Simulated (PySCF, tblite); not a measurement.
# C₆H₁₃PSe: geometry, infrared bands and NMR shifts

Wanted: the infrared bands and NMR shifts of C₆H₁₃PSe (`C[C@@H]1CC[C@H](C)[P@@H]1=[Se]`), by calculation.

The runs use tblite 0.8.0 and PySCF 2.14.0, with density-fitted response routines of our own; the level of theory stands in each step. All values are computed, except where a source is named. Atoms count from 0, in the outputs and in this text.

### Step 1. The molecule as given

21 atoms, charge 0, multiplicity 1; geometry from: force field or distance geometry start.

Bonds of the start (Å): C0–C1 1.48, C1–C2 1.49, C2–C3 1.49, C3–C4 1.53, C4–C5 1.48, C4–P6 1.83, P6–Se7 2.08, P6–C1 1.83, C0–H8 1.11, C0–H9 1.13, C0–H10 1.12, C1–H11 1.13, C2–H12 1.11, C2–H13 1.12, C3–H14 1.11, C3–H15 1.10, C4–H16 1.10, C5–H17 1.13, C5–H18 1.09, C5–H19 1.13, P6–H20 1.41.

### Step 2. Geometry optimisation with GFN2-xTB

What the job is given:

```
{"job": {"kind": "relax", "xc": "GFN2-xTB", "basis": "xTB"}, "charge": 0, "multiplicity": 1}
C     -2.494600    -0.447800    -0.581800
C     -1.397300     0.097500     0.245500
C     -0.676700     1.282900    -0.300000
C      0.751400     0.962800    -0.570000
C      1.263800     0.128100     0.606400
C      2.615900    -0.444500     0.407200
P     -0.068400    -1.119400     0.577100
Se     0.190300    -2.249900    -1.145300
H     -2.374000    -0.277100    -1.670000
H     -3.442100     0.076700    -0.248800
H     -2.711600    -1.531200    -0.397600
H     -1.781900     0.359300     1.269900
H     -1.229700     1.674900    -1.185100
H     -0.725700     2.083700     0.477600
H      0.772000     0.303500    -1.461900
H      1.395800     1.844500    -0.694100
H      1.135300     0.700700     1.542600
H      2.676900    -1.408800     0.984100
H      2.955400    -0.543100    -0.625000
H      3.371600     0.226600     0.917100
H     -0.235400    -1.702300     1.851600
```

Command:

```bash
> OMP_NUM_THREADS=1 python probes_run.py task.json out
```

One launch serves the whole session: the jobs run in the order shown.

Output:

```text
step      E/eV     max force
  0    -685.37112    2.740
  1    -685.69653    0.999
  2    -685.76456    0.935
  3    -685.87980    0.715
  4    -685.93251    0.449
  5    -685.95937    0.395
  6    -685.97613    0.385
  7    -685.99527    0.336
  8    -686.01150    0.315
  9    -686.02312    0.182
 10    -686.02953    0.130
 11    -686.03459    0.168
 12    -686.04091    0.211
 13    -686.04794    0.192
 14    -686.05421    0.146
 15    -686.05915    0.139
 16    -686.06341    0.162
 17    -686.06721    0.172
 18    -686.07069    0.126
 19    -686.07427    0.146
 20    -686.07861    0.153
 21    -686.08379    0.178
 22    -686.08864    0.157
 23    -686.09247    0.126
 24    -686.09622    0.127
 25    -686.10032    0.180
 26    -686.10476    0.198
 27    -686.10917    0.178
 28    -686.11337    0.146
 29    -686.11760    0.136
 30    -686.12198    0.184
 31    -686.12616    0.185
 32    -686.12989    0.152
 33    -686.13353    0.145
 34    -686.13755    0.150
 35    -686.14200    0.166
 36    -686.14513    0.196
 37    -686.14749    0.191
 38    -686.15103    0.137
 39    -686.15389    0.099
 40    -686.15639    0.098
 41    -686.15917    0.094
 42    -686.16113    0.084
 43    -686.16250    0.075
 44    -686.16396    0.076
 45    -686.16577    0.071
 46    -686.16740    0.068
 47    -686.16837    0.066
 48    -686.16889    0.055
 49    -686.16933    0.048
 50    -686.16981    0.042
 51    -686.17012    0.038
 52    -686.17051    0.044
 53    -686.17084    0.044
 54    -686.17122    0.038
 55    -686.17164    0.044
 56    -686.17213    0.043
 57    -686.17264    0.042
 58    -686.17310    0.045
 59    -686.17352    0.045
 60    -686.17402    0.048
 61    -686.17465    0.052
 62    -686.17540    0.064
 63    -686.17615    0.066
 64    -686.17686    0.059
 65    -686.17752    0.058
 66    -686.17815    0.052
 67    -686.17872    0.055
 68    -686.17923    0.056
 69    -686.17977    0.049
 70    -686.18045    0.057
 71    -686.18126    0.058
 72    -686.18204    0.059
 73    -686.18268    0.056
 74    -686.18329    0.067
 75    -686.18405    0.070
 76    -686.18517    0.069
 77    -686.18657    0.082
 78    -686.18788    0.090
 79    -686.18871    0.075
 80    -686.18962    0.072
 81    -686.19028    0.063
 82    -686.19159    0.059
 83    -686.19225    0.074
 84    -686.19316    0.056
 85    -686.19373    0.041
 86    -686.19422    0.052
 87    -686.19461    0.044
 88    -686.19507    0.042
 89    -686.19549    0.040
 90    -686.19595    0.046
 91    -686.19650    0.052
 92    -686.19730    0.069
 93    -686.19853    0.071
 94    -686.20022    0.076
 95    -686.20200    0.082
 96    -686.20343    0.090
 97    -686.20442    0.104
 98    -686.20547    0.096
 99    -686.20672    0.077
100    -686.20785    0.062
101    -686.20879    0.060
102    -686.20973    0.065
103    -686.21061    0.065
104    -686.21139    0.051
105    -686.21211    0.051
106    -686.21283    0.057
107    -686.21353    0.063
108    -686.21424    0.083
109    -686.21518    0.098
110    -686.21650    0.091
111    -686.21830    0.081
112    -686.21946    0.057
113    -686.22044    0.053
114    -686.22111    0.078
115    -686.22155    0.077
116    -686.22202    0.046
117    -686.22235    0.028
118    -686.22253    0.019
119    -686.22260    0.019
120    -686.22269    0.015
121    -686.22276    0.018
122    -686.22285    0.019
123    -686.22293    0.017
124    -686.22300    0.015
125    -686.22307    0.016
126    -686.22313    0.016
127    -686.22320    0.018
128    -686.22329    0.021
129    -686.22339    0.021
130    -686.22350    0.025
131    -686.22362    0.023
132    -686.22374    0.021
133    -686.22385    0.023
134    -686.22397    0.023
135    -686.22410    0.024
136    -686.22425    0.023
137    -686.22438    0.023
138    -686.22453    0.024
139    -686.22466    0.022
140    -686.22476    0.019
141    -686.22482    0.015
142    -686.22486    0.017
143    -686.22490    0.011
144    -686.22492    0.008
```

Along the way: (not every step is listed)

| step | energy from step 0 (eV) | largest force (eV/Å) |
| --- | --- | --- |
| 0 | 0.0000 | 2.7402 |
| 1 | -0.3254 | 0.9994 |
| 2 | -0.3934 | 0.9352 |
| 3 | -0.5087 | 0.7150 |
| 4 | -0.5614 | 0.4494 |
| 5 | -0.5883 | 0.3952 |
| 6 | -0.6050 | 0.3854 |
| 7 | -0.6241 | 0.3359 |
| 8 | -0.6404 | 0.3146 |
| 21 | -0.7127 | 0.1779 |
| 34 | -0.7664 | 0.1500 |
| 47 | -0.7972 | 0.0665 |
| 60 | -0.8029 | 0.0475 |
| 73 | -0.8116 | 0.0560 |
| 86 | -0.8231 | 0.0516 |
| 99 | -0.8356 | 0.0770 |
| 112 | -0.8483 | 0.0568 |
| 125 | -0.8519 | 0.0158 |
| 138 | -0.8534 | 0.0240 |
| 139 | -0.8535 | 0.0223 |
| 140 | -0.8536 | 0.0190 |
| 141 | -0.8537 | 0.0152 |
| 142 | -0.8537 | 0.0166 |
| 143 | -0.8538 | 0.0115 |
| 144 | -0.8538 | 0.0081 |

Distances of close pairs at the start and the end, largest changes first:

| bond | before (Å) | after (Å) | change (Å) |
| --- | --- | --- | --- |
| C0–H9 | 1.133 | 1.088 | -0.045 |
| C4–P6 | 1.825 | 1.870 | +0.045 |
| C0–C1 | 1.478 | 1.523 | +0.044 |
| C5–H19 | 1.132 | 1.088 | -0.044 |
| C1–C2 | 1.491 | 1.532 | +0.041 |
| C2–C3 | 1.488 | 1.527 | +0.039 |
| C4–C5 | 1.482 | 1.519 | +0.038 |
| C5–H17 | 1.125 | 1.088 | -0.037 |

The next job starts from the end point, and lists it.

### Step 3. Harmonic vibrations with GFN2-xTB

What the job is given:

```
{"job": {"kind": "ir", "xc": "GFN2-xTB", "basis": "xTB"}, "charge": 0, "multiplicity": 1}
C     -2.046389    -0.470404    -1.026391
C     -1.501353     0.033521     0.302919
C     -0.821655     1.402749     0.203981
C      0.602304     1.184567    -0.303804
C      1.251805     0.113752     0.575945
C      2.447091    -0.566845    -0.069436
P     -0.142002    -1.087424     0.909723
Se    -0.012211    -3.025449     0.177580
H     -1.267257    -0.492551    -1.785735
H     -2.856177     0.167704    -1.374528
H     -2.427423    -1.484068    -0.911602
H     -2.311463     0.045346     1.040171
H     -1.381714     2.062177    -0.460642
H     -0.782566     1.866812     1.192717
H      0.576479     0.834864    -1.338046
H      1.178176     2.110644    -0.275962
H      1.545301     0.551752     1.537329
H      2.884150    -1.296170     0.610070
H      2.138789    -1.093438    -0.971757
H      3.208471     0.164638    -0.333934
H     -0.291275    -1.005233     2.300931
```

Output:

```text
mode    cm-1     km/mol
  1      22.2      0.81
  2     122.5      2.12
  3     133.8      0.73
  4     174.8      0.54
  5     180.6      0.27
  6     215.4      0.14
  7     275.9      0.90
  8     287.7      0.82
  9     328.0      2.68
 10     399.2      0.97
 11     429.1      9.40
 12     493.7      6.22
 13     558.5     11.18
 14     652.8     29.49
 15     664.9      8.56
 16     781.2     63.56
 17     822.2    321.91
 18     851.8     40.46
 19     889.7      3.15
 20     942.4      5.91
 21     954.1      0.56
 22    1002.5      2.39
 23    1010.8      8.45
 24    1023.7      8.06
 25    1040.4      0.58
 26    1093.9      1.21
 27    1110.8      2.89
 28    1142.4      2.52
 29    1149.1      1.33
 30    1182.2      8.25
 31    1221.1      2.33
 32    1238.4      6.85
 33    1266.4      0.42
 34    1287.5      2.76
 35    1317.0      0.29
 36    1326.7      1.36
 37    1409.2      8.21
 38    1410.9      4.72
 39    1473.5      1.83
 40    1481.6      3.52
 41    1485.2     12.47
 42    1486.7      4.97
 43    1488.4      8.34
 44    1494.8      5.75
 45    2171.4    265.27
 46    2900.0     25.13
 47    2914.1     18.09
 48    2963.4     14.79
 49    2978.4     53.41
 50    2987.0     18.01
 51    2993.6     42.74
 52    3017.8     23.13
 53    3021.6     13.05
 54    3023.6     48.42
 55    3025.4     37.67
 56    3030.8     12.33
 57    3032.8     11.16
```

Which atoms move in the most intense modes:

| cm⁻¹ | km/mol | atoms |
| --- | --- | --- |
| 781 | 63.6 | H20 61 % |
| 822 | 321.9 | H20 71 %, P6 12 % |
| 852 | 40.5 | H20 20 %, C2 12 %, C1 10 % |
| 2171 | 265.3 | H20 97 % |
| 2978 | 53.4 | H14 63 %, H15 14 %, H13 13 % |
| 2994 | 42.7 | H15 53 %, H12 26 %, H14 14 % |
| 3024 | 48.4 | H19 77 % |
| 3025 | 37.7 | H9 74 %, H8 15 % |

### Step 4. NMR shieldings: PBE0/pcSseg-1

Same as in step 3 but for these lines:

```diff
@@ -1,2 +1,2 @@
-{"job": {"kind": "ir", "xc": "GFN2-xTB", "basis": "xTB"}, "charge": 0, "multiplicity": 1}
+{"job": {"kind": "nmr", "xc": "PBE0", "basis": "pcSseg-1"}, "charge": 0, "multiplicity": 1}
 C     -2.046389    -0.470404    -1.026391
```

Method: GIAO PBE0/pcSseg-1 NMR shielding, non-relativistic, gas phase.

Output:

```text
coarse grid: 76960 points
cycle   1  E = -2978.3335864636  dE = -1.442e-02  |g| = 7.553e-01  |ddm| = 4.235e+00
cycle   2  E = -2978.3197450352  dE =  1.384e-02  |g| = 5.654e-01  |ddm| = 1.437e+00
cycle   3  E = -2978.3896982994  dE = -6.995e-02  |g| = 2.176e-01  |ddm| = 1.069e+00
cycle   4  E = -2978.4017961322  dE = -1.210e-02  |g| = 5.514e-02  |ddm| = 3.594e-01
cycle   5  E = -2978.4023202690  dE = -5.241e-04  |g| = 1.876e-02  |ddm| = 9.561e-02
cycle   6  E = -2978.4024250988  dE = -1.048e-04  |g| = 2.417e-03  |ddm| = 3.322e-02
cycle   7  E = -2978.4024263207  dE = -1.222e-06  |g| = 1.023e-03  |ddm| = 3.048e-03
final grid: 162088 points
cycle   8  E = -2978.4024894733  dE =  1.065e-09  |g| = 1.225e-03  |ddm| = 3.571e-03
cycle   9  E = -2978.4024892999  dE =  1.734e-07  |g| = 1.489e-03  |ddm| = 2.486e-03
cycle  10  E = -2978.4024898400  dE = -5.402e-07  |g| = 7.635e-05  |ddm| = 1.380e-03
cycle  11  E = -2978.4024898413  dE = -1.311e-09  |g| = 1.283e-05  |ddm| = 9.308e-05
cycle  12  E = -2978.4024898414  dE = -3.729e-11  |g| = 5.336e-06  |ddm| = 2.865e-05
converged SCF energy = -2978.4024898414

GIAO shielding tensors (ppm)
atom      isotropic    diamagn.    paramagn.     s11        s22        s33       span
  0 C      170.276     246.369     -76.092    155.999    173.035    181.796     25.797
  1 C      149.453     256.601    -107.148    130.168    152.798    165.392     35.224
  2 C      151.599     249.505     -97.906    129.767    160.140    164.891     35.124
  3 C      151.301     249.437     -98.136    123.582    154.527    175.794     52.212
  4 C      149.298     256.529    -107.232    129.138    156.184    162.570     33.432
  5 C      169.802     244.152     -74.350    162.706    165.644    181.056     18.350
  6 P      289.146     964.752    -675.606    138.117    277.259    452.060    313.943
  7 Se    2370.930    3001.178    -630.248   2104.955   2447.814   2560.022    455.067
  8 H       30.832      30.256       0.575     27.118     29.928     35.450      8.332
  9 H       30.684      28.987       1.698     25.560     27.627     38.867     13.307
 10 H       29.942      29.398       0.544     23.100     30.993     35.734     12.634
 11 H       29.504      32.303      -2.799     25.389     26.655     36.468     11.079
 12 H       29.963      31.437      -1.474     24.595     27.732     37.562     12.967
 13 H       30.017      32.201      -2.184     25.284     27.494     37.273     11.989
 14 H       30.355      32.308      -1.953     27.013     29.310     34.741      7.728
 15 H       29.787      31.436      -1.649     24.150     27.895     37.318     13.167
 16 H       29.783      33.103      -3.321     26.038     26.915     36.395     10.357
 17 H       30.400      28.412       1.988     24.966     28.438     37.796     12.830
 18 H       30.291      29.162       1.128     25.169     31.365     34.337      9.168
 19 H       30.466      28.321       2.145     25.077     28.147     38.176     13.099
 20 H       24.480      29.435      -4.955     18.918     21.829     32.693     13.775
```

It took 53 s on 1 thread of Arm Neoverse V1, shared host; peak memory 0.97 GiB.

Shifts follow as δ = σ(reference) − σ, with reference shieldings (ppm) from runs at the same level and on the same kind of geometry: ¹H TMS 31.72, ¹³C TMS 186.9, ³¹P H3PO4 318.4, ⁷⁷Se Me2Se 1758. The references are single molecules in the gas phase, so shifts against H2O, NH3, PH3, H3PO4 or CFCl3 are not on the usual liquid scales and can be off by tens of ppm. Atoms listed in one row are averaged.

| atoms | environment | σ (ppm) | δ (ppm) |
| --- | --- | --- | --- |
| C1, C4 | sp3 CH bonded to P | 149.4 | 37.5 |
| C2, C3 | sp3 CH2 in a ring | 151.5 | 35.5 |
| C0, C5 | methyl carbon | 170.0 | 16.9 |
| H20 | hydrogen on a phosphorus bonded to 2 C, Se, in a 5-membered ring | 24.48 | 7.24 |
| H11, H16 | hydrogen on an sp3 CH bonded to P | 29.64 | 2.07 |
| H13, H15 | hydrogen on an sp3 CH2 in a ring | 29.90 | 1.81 |
| H12, H14 | hydrogen on an sp3 CH2 in a ring | 30.16 | 1.56 |
| H8, H9, H10, H17, H18, H19 | hydrogen on a methyl carbon | 30.44 | 1.28 |
| P6 | phosphorus bonded to 2 C, Se, H, in a 5-membered ring | 289.1 | 29.2 |
| Se7 | selenium bonded to P | 2371 | -613 |

Charges from the same density, by scheme (e):

| atoms | Mulliken | IAO | Hirshfeld | ESP fit |
| --- | --- | --- | --- | --- |
| C0, C5 | -0.18 | -0.42 | -0.13 | -0.48 |
| C1, C4 | -0.56 | -0.31 | -0.06 | 0.30 |
| C2, C3 | -0.15 | -0.26 | -0.07 | -0.25 |
| P6 | 0.56 | 0.82 | 0.30 | -0.26 |
| Se7 | -0.44 | -0.54 | -0.28 | -0.26 |

Mayer bond orders: C0–C1 1.01, C1–C2 1.00, C2–C3 1.02, C3–C4 0.98, C4–C5 1.04, C4–P6 0.84, P6–Se7 1.59, P6–C1 0.86.

Ring of atoms C1, C2, C3, C4, P6: NICS(0) -5.8, NICS(1) -4.2, NICS(1)zz -1.8 ppm (means of both faces).

### Step 5. Summary of results

| quantity | value |
| --- | --- |
| strongest single infrared mode (GFN2-xTB) | 822 cm⁻¹, 322 km/mol |
| zero-point energy (GFN2-xTB) | 110.6 kcal/mol |
| ¹³C shifts against TMS (PBE0/pcSseg-1, means over atoms taken as alike) | 37.5, 35.5, 16.9 ppm |
| ¹H shifts against TMS (PBE0/pcSseg-1, means over atoms taken as alike) | 7.24, 2.07, 1.81, 1.56, 1.28 ppm |
| ³¹P shifts against H3PO4 (PBE0/pcSseg-1) | 29.2 ppm |
| ⁷⁷Se shifts against Me2Se (PBE0/pcSseg-1) | -613 ppm |

**Reading.** Relaxing lowered the energy by 0.854 eV in 144 steps; the close pair that moved most is C0–H9, from 1.133 to 1.088 Å. No mode is imaginary among the 57: a minimum at this level. The strongest single mode, at 822 cm⁻¹, moves mainly H20. Unscaled tight-binding wavenumbers are off by several per cent, some by more. Its intensities can rank the bands wrongly. At PBE0/pcSseg-1: The largest span, 455 ppm, is at Se7, where the paramagnetic term is -630 ppm. Spin-orbit coupling is left out, which matters for shieldings and couplings at and beside the heavy atoms.
